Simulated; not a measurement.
# LiMoP2O7: gradients and densities at the nuclei

Computed with an electronic-structure code (DFT, PBE, plane-wave PAW, default files, scalar-relativistic, as far as a step names no other, unless a step's input says otherwise).

### 1 The starting structure

It takes space group P2_1 (No. 4, monoclinic). The conventional cell has a = 4.898 Å, b = 8.392 Å, c = 7.034 Å, α = 90.00°, β = 109.33°, γ = 90.00°. Li (site symmetry 1) is surrounded by 4 O at 1.96 to 2.14 Å. Around Mo (site symmetry 1) lie 6 O at 2.07 to 2.13 Å. Around P (site symmetry 1) lie 4 O at 1.51 to 1.60 Å. P (site symmetry 1) has 4 O at 1.49 to 1.61 Å as nearest neighbours. O (site symmetry 1) is surrounded by 1 P at 1.49 Å and 1 Mo at 2.07 Å. O (site symmetry 1) is surrounded by 1 P at 1.51 Å and 1 Li at 1.99 Å and 1 Mo at 2.13 Å. O (site symmetry 1) has 1 P at 1.51 Å and 1 Li at 2.08 Å and 1 Mo at 2.11 Å as nearest neighbours. Around O (site symmetry 1) lie 1 P at 1.52 Å and 1 Mo at 2.08 Å.

Structure file:

```cif
data_structure
_symmetry_space_group_name_H-M 'P 1'
_symmetry_Int_Tables_number 1
_cell_length_a 4.8984
_cell_length_b 8.3919
_cell_length_c 7.0340
_cell_angle_alpha 90.000
_cell_angle_beta 109.330
_cell_angle_gamma 90.000
_cell_volume 272.85
loop_
_atom_site_label
_atom_site_type_symbol
_atom_site_fract_x
_atom_site_fract_y
_atom_site_fract_z
_atom_site_occupancy
Li1 Li 0.79700 0.36400 0.82100 1
Li2 Li 0.20300 0.86400 0.17900 1
Mo1 Mo 0.21270 0.50000 0.22578 1
Mo2 Mo 0.78730 0.00000 0.77422 1
P1 P 0.40300 0.18060 0.02890 1
P2 P 0.59700 0.68060 0.97110 1
P3 P 0.79370 0.28510 0.41940 1
P4 P 0.20630 0.78510 0.58060 1
O1 O 0.05390 0.32000 0.36080 1
O2 O 0.94610 0.82000 0.63920 1
O3 O 0.39850 0.68220 0.09630 1
O4 O 0.60150 0.18220 0.90370 1
O5 O 0.13280 0.70070 0.38070 1
O6 O 0.86720 0.20070 0.61930 1
O7 O 0.61720 0.43310 0.42260 1
O8 O 0.38280 0.93310 0.57740 1
O9 O 0.24030 0.33760 0.00690 1
O10 O 0.75970 0.83760 0.99310 1
O11 O 0.59670 0.15930 0.26070 1
O12 O 0.40330 0.65930 0.73930 1
O13 O 0.79750 0.53750 0.00770 1
O14 O 0.20250 0.03750 0.99230 1
```

### 2 First run, atoms as given

input.yaml reads:

```yaml
crystal:
  lattice:
    - [4.8984, 0.0, 0.0]
    - [0.0, 8.3919, 0.0]
    - [-2.3283139325, 0.0, 6.637477701]
  atoms:
    - { symbol: Li, position: [0.797, 0.364, 0.821] }
    - { symbol: Li, position: [0.203, 0.864, 0.179] }
    - { symbol: Mo, position: [0.2127, 0.5, 0.22578], spin: 2.0 }
    - { symbol: Mo, position: [0.7873, 0.0, 0.77422], spin: 2.0 }
    - { symbol: P, position: [0.403, 0.1806, 0.0289] }
    - { symbol: P, position: [0.597, 0.6806, 0.9711] }
    - { symbol: P, position: [0.7937, 0.2851, 0.4194] }
    - { symbol: P, position: [0.2063, 0.7851, 0.5806] }
    - { symbol: O, position: [0.0539, 0.32, 0.3608] }
    - { symbol: O, position: [0.9461, 0.82, 0.6392] }
    - { symbol: O, position: [0.3985, 0.6822, 0.0963] }
    - { symbol: O, position: [0.6015, 0.1822, 0.9037] }
    - { symbol: O, position: [0.1328, 0.7007, 0.3807] }
    - { symbol: O, position: [0.8672, 0.2007, 0.6193] }
    - { symbol: O, position: [0.6172, 0.4331, 0.4226] }
    - { symbol: O, position: [0.3828, 0.9331, 0.5774] }
    - { symbol: O, position: [0.2403, 0.3376, 0.0069] }
    - { symbol: O, position: [0.7597, 0.8376, 0.9931] }
    - { symbol: O, position: [0.5967, 0.1593, 0.2607] }
    - { symbol: O, position: [0.4033, 0.6593, 0.7393] }
    - { symbol: O, position: [0.7975, 0.5375, 0.0077] }
    - { symbol: O, position: [0.2025, 0.0375, 0.9923] }
magnetization:
  spin_polarized: true
kpoints:
  mp_grid: { grid: [5, 3, 3] }
scf:
  occupations: { method: fermi_dirac, width: 0.02 }
hamiltonian:
  xc: pbe
  pseudopotentials: { kind: paw }
output:
  forces: true
  stress: true
  populations: true
  efg:
    quadrupole_moments_barn: { Li: -0.0401, Mo: -0.022, O: -0.02558 }
    contact_densities: true
```

Run with:

```console
dft run input.yaml --threads 4 --pin off --max-ram 8192MiB --backend cpu --events-out ev --progress --plain --runs-dir out
```

What time and memory should one allow on 4 threads of an Arm CPU, shared host?

About 85 s, with a peak of 1.2 GiB.
